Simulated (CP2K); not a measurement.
# InPH6 (SMILES [PH3+][InH3-]): PM6

What is the energy change on altering one bond length of InPH6 at PM6? 

Program for the calculation: CP2K 2026.2.

3 further runs of the same task are left out: 1 that didn't finish, 2 set aside as unsound or not needed. Runs told in other sessions of the task aren't counted.

**1. The structure to begin with**

InPH6: 8 atoms, total charge 0, spin state singlet. SMILES: `[PH3+][InH3-]`. The coordinates come from a PBE0-D4/def2-TZVP relaxation.

Bond lengths: P1–In2 2.782 Å, P1–H3 1.411 Å, P1–H4 1.411 Å, P1–H5 1.411 Å, In2–H6 1.731 Å, In2–H7 1.731 Å, In2–H8 1.731 Å. Some angles: P1–In2–H6 95.3°, P1–In2–H7 95.1°, P1–In2–H8 95.2°, In2–P1–H3 119.8°, In2–P1–H4 119.6°, In2–P1–H5 119.7°, H6–In2–H7 119.2°, H6–In2–H8 119.2°, H7–In2–H8 119.2°, H3–P1–H4 97.6°.

**2. The energy at PM6**

run.inp reads:

```
&global
 project run
 run_type ENERGY
 print_level MEDIUM
&end global

&force_eval
 method QS
 &dft
  &qs
   method PM6
   eps_default 1.0E-10
   &se
    &coulomb
     cutoff [angstrom] 50
     rc_range [angstrom] 0
    &end coulomb
    &exchange
     cutoff [angstrom] 50
     rc_range [angstrom] 0
    &end exchange
   &end se
  &end qs
  &poisson
   periodic NONE
   poisson_solver ANALYTIC
  &end poisson
  &scf
   scf_guess ATOMIC
   eps_scf 1.0E-06
   max_scf 80
   added_mos 2
   &diagonalization
    algorithm STANDARD
   &end diagonalization
   &mixing
    method DIRECT_P_MIXING
    alpha 0.4
   &end mixing
  &end scf
  &print
   &moments
    periodic F
    reference COM
    max_moment 1
   &end moments
   &mo ON
    energies T
    occupation_numbers T
    ndigits 6
    &each
     qs_scf 0
    &end each
    add_last NUMERIC
   &end mo
   &hirshfeld OFF
   &end hirshfeld
  &end print
 &end dft
 &subsys
  &cell
   abc 20.4 18.9 20.2
   periodic NONE
  &end cell
  &coord
   UNIT bohr
   P     -1.1211745     0.1182969    -1.9399928
   In     1.5533549    -0.1887836     2.5753188
   H     -3.7747279    -0.1458869    -1.9309222
   H     -0.6026337    -1.6170386    -3.8968042
   H     -0.9955077     2.3442053    -3.4030188
   H      0.0440306     2.3447722     3.9909126
   H      4.4901782     0.2658845     1.2073460
   H      0.5809018    -3.2291640     3.2915250
  &end coord
  &topology
   &center_coordinates
   &end center_coordinates
  &end topology
 &end subsys
&end force_eval
```

On the command line:

```console
$ OMP_NUM_THREADS=1 cp2k.psmp -i run.inp > run.out 2>&1
```

The program printed:

```text
CP2K| version string:                                       CP2K version 2026.2
 CP2K| Input file name                                                   run.inp

 GLOBAL| Basis set file name                                           BASIS_SET
 GLOBAL| Potential file name                                           POTENTIAL
 GLOBAL| Coordinate file name                                      __STD_INPUT__
 GLOBAL| Method name                                                        CP2K
 GLOBAL| Project name                                                        run
 GLOBAL| Run type                                                         ENERGY
 GLOBAL| FFT library                                                       FFTW3
 GLOBAL| Diagonalization library                                       ScaLAPACK
 GLOBAL| Global print level                                               MEDIUM
 GLOBAL| Total number of message passing processes                             1
 GLOBAL| Number of threads for this process                                    1
 GLOBAL| CPU model name           Intel(R) Xeon(R) Platinum 8259CL CPU @ 2.50GHz

 CELL| Volume [angstrom^3]:                                          7788.312000
 CELL| Vector a [angstrom]:      20.400     0.000     0.000   |a| =    20.400000
 CELL| Vector b [angstrom]:       0.000    18.900     0.000   |b| =    18.900000
 CELL| Vector c [angstrom]:       0.000     0.000    20.200   |c| =    20.200000
 CELL| Angle (b,c), alpha [degree]:                                    90.000000
 CELL| Angle (a,c), beta  [degree]:                                    90.000000
 CELL| Angle (a,b), gamma [degree]:                                    90.000000
 CELL| Numerically orthorhombic:                                             YES
 CELL| Periodicity                                                          NONE

 GENERATE|  Preliminary Number of Bonds generated:                             0
 GENERATE|  Achieved consistency in connectivity generation.

                                   2008 - 2015

 SEMIEMPIRICAL|                             Coulomb Integral cutoff/taper values
 SEMIEMPIRICAL| Cutoff [a.u.]                                             94.486
 SEMIEMPIRICAL| Taper  [a.u.]                                             94.486
 SEMIEMPIRICAL| Range  [a.u.]                                              0.000

 SEMIEMPIRICAL|                            Exchange Integral cutoff/taper values
 SEMIEMPIRICAL| Cutoff [a.u.]                                             94.486
 SEMIEMPIRICAL| Taper  [a.u.]                                             94.486
 SEMIEMPIRICAL| Range  [a.u.]                                              0.000

 ATOMIC KIND INFORMATION

  1. Atomic kind: P                                     Number of atoms:       1

     Orbital Basis Set                                         Phosphorus_STO-6G

       Number of orbital shell sets:                                           3
       Number of orbital shells:                                               3
       Number of primitive Cartesian functions:                               18
       Number of Cartesian basis functions:                                   10
       Number of spherical basis functions:                                    9
       Norm type:                                                              2

     AE Potential information for                                     Phosphorus
       Gaussian exponent of the core charge distribution:               1.779993
       Electronic configuration (s p d ...):                       2   3   0   0

  2. Atomic kind: In                                    Number of atoms:       1

     Orbital Basis Set                                             Indium_STO-6G

       Number of orbital shell sets:                                           2
       Number of orbital shells:                                               2
       Number of primitive Cartesian functions:                               12
       Number of Cartesian basis functions:                                    4
       Number of spherical basis functions:                                    4
       Norm type:                                                              2

     AE Potential information for                                         Indium
       Gaussian exponent of the core charge distribution:               0.964506
       Electronic configuration (s p d ...):                       2   1   0   0

  3. Atomic kind: H                                     Number of atoms:       6

     Orbital Basis Set                                           Hydrogen_STO-6G

       Number of orbital shell sets:                                           1
       Number of orbital shells:                                               1
       Number of primitive Cartesian functions:                                6
       Number of Cartesian basis functions:                                    1
       Number of spherical basis functions:                                    1
       Norm type:                                                              2

     AE Potential information for                                       Hydrogen
       Gaussian exponent of the core charge distribution:              12.500000
       Electronic configuration (s p d ...):                       1   0   0   0

 MOLECULE KIND INFORMATION

 All atoms are their own molecule, skipping detailed information

 TOTAL NUMBERS AND MAXIMUM NUMBERS

  Total number of            - Atomic kinds:                                   3
                             - Atoms:                                          8
                             - Shell sets:                                    11
                             - Shells:                                        11
                             - Primitive Cartesian functions:                 66
                             - Cartesian basis functions:                     20
                             - Spherical basis functions:                     19

  Maximum angular momentum of the orbital basis functions:                     2

 MODULE QUICKSTEP: ATOMIC COORDINATES IN ANGSTROM

   Atom Kind Element         X             Y             Z       Z(eff)     Mass
      1    1 P    15      9.417400      9.746600      9.048500   5.0000  30.9738
      2    2 In   49     10.832700      9.584100     11.437900   3.0000 114.8180
      3    3 H     1      8.013200      9.606800      9.053300   1.0000   1.0079
      4    3 H     1      9.691800      8.828300      8.013000   1.0000   1.0079
      5    3 H     1      9.483900     10.924500      8.274300   1.0000   1.0079
      6    3 H     1     10.034000     10.924800     12.187000   1.0000   1.0079
      7    3 H     1     12.386800      9.824700     10.714000   1.0000   1.0079
      8    3 H     1     10.318100      7.975200     11.816900   1.0000   1.0079

 SCF PARAMETERS         Density guess:                                    ATOMIC
                        --------------------------------------------------------
                        max_scf:                                              80
                        max_scf_history:                                       0
                        max_diis:                                              4
                        --------------------------------------------------------
                        eps_scf:                                        1.00E-06
                        eps_scf_history:                                0.00E+00
                        eps_diis:                                       1.00E-01
                        eps_eigval:                                     1.00E-05
                        --------------------------------------------------------
                        level_shift [a.u.]:                             0.000000
                        added MOs                                         2    0
                        --------------------------------------------------------
                        Mixing method:                           DIRECT_P_MIXING
                        --------------------------------------------------------
                        No outer SCF

 PW_GRID| Information for grid number                                          1
 PW_GRID| Cutoff [a.u.]                                                      1.0
 PW_GRID| spherical cutoff:                                                   NO
 PW_GRID|   Bounds   1             -9       8                Points:          18
 PW_GRID|   Bounds   2             -9       8                Points:          18
 PW_GRID|   Bounds   3             -9       8                Points:          18
 PW_GRID| Volume element (a.u.^3)   9.012         Volume (a.u.^3)     52558.1352
 PW_GRID| Grid span                                                    FULLSPACE

 POISSON| Solver                                                        ANALYTIC
 POISSON| Periodicity                                                       NONE

 Extrapolation method: initial_guess

 Number of electrons:                                                         14
 Number of occupied orbitals:                                                  7
 Number of molecular orbitals:                                                 9

 Number of orbital functions:                                                 19
 Number of independent orbital functions:                                     19

 SCF WAVEFUNCTION OPTIMIZATION

  Step     Update method      Time    Convergence         Total energy    Change
  ------------------------------------------------------------------------------
     1 P_Mix/Diag. 0.40E+00    0.0     0.89204860        -6.8067010841 -6.81E+00
     2 P_Mix/Diag. 0.40E+00    0.0     0.54291677        -7.8785441275 -1.07E+00
     3 P_Mix/Diag. 0.40E+00    0.0     0.32865142        -8.6903265925 -8.12E-01
     4 P_Mix/Diag. 0.40E+00    0.0     0.19854801        -9.2410839100 -5.51E-01
     5 P_Mix/Diag. 0.40E+00    0.0     0.11986057        -9.5957033523 -3.55E-01
     6 P_Mix/Diag. 0.40E+00    0.0     0.07235812        -9.8177757391 -2.22E-01
     7 DIIS/Diag.  0.41E-02    0.0     0.07034424        -9.9546826135 -1.37E-01
     8 DIIS/Diag.  0.37E-03    0.0     0.00059591       -10.1667774073 -2.12E-01
     9 DIIS/Diag.  0.34E-03    0.0     0.00587425       -10.1667767843  6.23E-07
    10 DIIS/Diag.  0.12E-02    0.0     0.00490098       -10.1667614928  1.53E-05
    11 DIIS/Diag.  0.11E-03    0.0     0.00044246       -10.1667781593 -1.67E-05
    12 DIIS/Diag.  0.42E-05    0.0     0.00001043       -10.1667783104 -1.51E-07
    13 DIIS/Diag.  0.12E-05    0.0     0.00000387       -10.1667783105 -1.53E-10
    14 DIIS/Diag.  0.25E-06    0.0     0.00000123       -10.1667783105 -1.32E-11
    15 DIIS/Diag.  0.21E-07    0.0     0.00000004       -10.1667783105 -8.17E-13

  *** SCF run converged in    15 steps ***

  Core-core repulsion energy [eV]:                            422.95766480720579
  Core Hamiltonian energy [eV]:                              -415.34039446933548
  Two-electron integral energy [eV]:                         -568.53875506096404
  Electronic energy [eV]:                                    -699.60977199981744

  Total energy [eV]:                                         -276.65210719261165

  Atomic reference energy [eV]:                               279.10441722478043
  Heat of formation [kcal/mol]:                                56.55161727604770

 MO| EIGENVALUES AND OCCUPATION NUMBERS
 MO|
 MO|  Index      Eigenvalue [a.u.]        Eigenvalue [eV]             Occupation
 MO|      1              -0.843217             -22.945115               2.000000
 MO|      2              -0.557285             -15.164486               2.000000
 MO|      3              -0.557260             -15.163810               2.000000
 MO|      4              -0.511361             -13.914832               2.000000
 MO|      5              -0.387171             -10.535459               2.000000
 MO|      6              -0.387133             -10.534431               2.000000
 MO|      7              -0.385462             -10.488958               2.000000
 MO|      8               0.115477               3.142294               0.000000
 MO|      9               0.127038               3.456876               0.000000
 MO| Sum:                                                              14.000000
 MO| E(Fermi):           -0.385462 a.u.        -10.488958 eV
 MO| Band gap:            0.500939 a.u.         13.631251 eV

 POPULATION ANALYSIS

  # Atom   Element   Kind        Atomic population                    Net charge
       1      P         1                 4.944579                      0.055421
       2      In        2                 3.029792                     -0.029792
       3      H         3                 0.968062                      0.031938
       4      H         3                 0.968129                      0.031871
       5      H         3                 0.968070                      0.031930
       6      H         3                 1.040391                     -0.040391
       7      H         3                 1.040549                     -0.040549
       8      H         3                 1.040429                     -0.040429
 # Total charge                          14.000000                      0.000000

 SE_DIPOLE| Dipole type                                             non-periodic
 SE_DIPOLE| Moment [a.u.]           0.87200608      -0.09943899       1.47411828
 SE_DIPOLE| Moment [Debye]          2.21641816      -0.25274867       3.74683457
 SE_DIPOLE| Derivative [a.u.]       0.00000000       0.00000000       0.00000000

 ENERGY| Total FORCE_EVAL ( QS ) energy [hartree]            -10.166778310539883

 MEMORY| Estimated peak process memory [MiB]                                 259

 -------------------------------------------------------------------------------
 ----                             MULTIGRID INFO                            ----
 -------------------------------------------------------------------------------
 total grid count     :          1332              cutoff [a.u.]            1.00

 -------------------------------------------------------------------------------
 -                                                                             -
 -                                T I M I N G                                  -
 -                                                                             -
 -------------------------------------------------------------------------------
 SUBROUTINE                       CALLS  ASD         SELF TIME        TOTAL TIME
                                MAXIMUM       AVERAGE  MAXIMUM  AVERAGE  MAXIMUM
 CP2K                                 1  1.0    0.007    0.007    0.087    0.087
 qs_energies                          1  2.0    0.000    0.000    0.068    0.068
 scf_env_do_scf                       1  3.0    0.000    0.000    0.065    0.065
 scf_env_do_scf_inner_loop           15  4.0    0.002    0.002    0.065    0.065
 qs_scf_new_mos                      15  5.0    0.000    0.000    0.049    0.049
 calculate_dm_sparse                 15  6.0    0.000    0.000    0.028    0.028
 cp_dbcsr_plus_fm_fm_t               15  7.0    0.000    0.000    0.027    0.027
 dbcsr_multiply_generic              15  8.0    0.001    0.001    0.020    0.020
 qs_ks_update_qs_env                 15  5.0    0.000    0.000    0.011    0.011
 make_m2s                            30  9.0    0.001    0.001    0.011    0.011
 rebuild_ks_matrix                   15  6.0    0.000    0.000    0.011    0.011
 build_se_fock_matrix                15  7.0    0.000    0.000    0.010    0.010
 dbcsr_complete_redistribute         45  8.3    0.003    0.003    0.009    0.009
 qs_init_subsys                       1  2.0    0.001    0.001    0.009    0.009
 copy_dbcsr_to_fm                    15  6.0    0.000    0.000    0.008    0.008
 -------------------------------------------------------------------------------

 -------------------------------------------------------------------------------
```

Run time: 1.2 s. Hardware: 1 thread of Intel Xeon Platinum 8259CL at 2.50GHz (Skylake/Cascade Lake), shared host; peak memory 0.26 GiB.

[end of part 1 of 2]
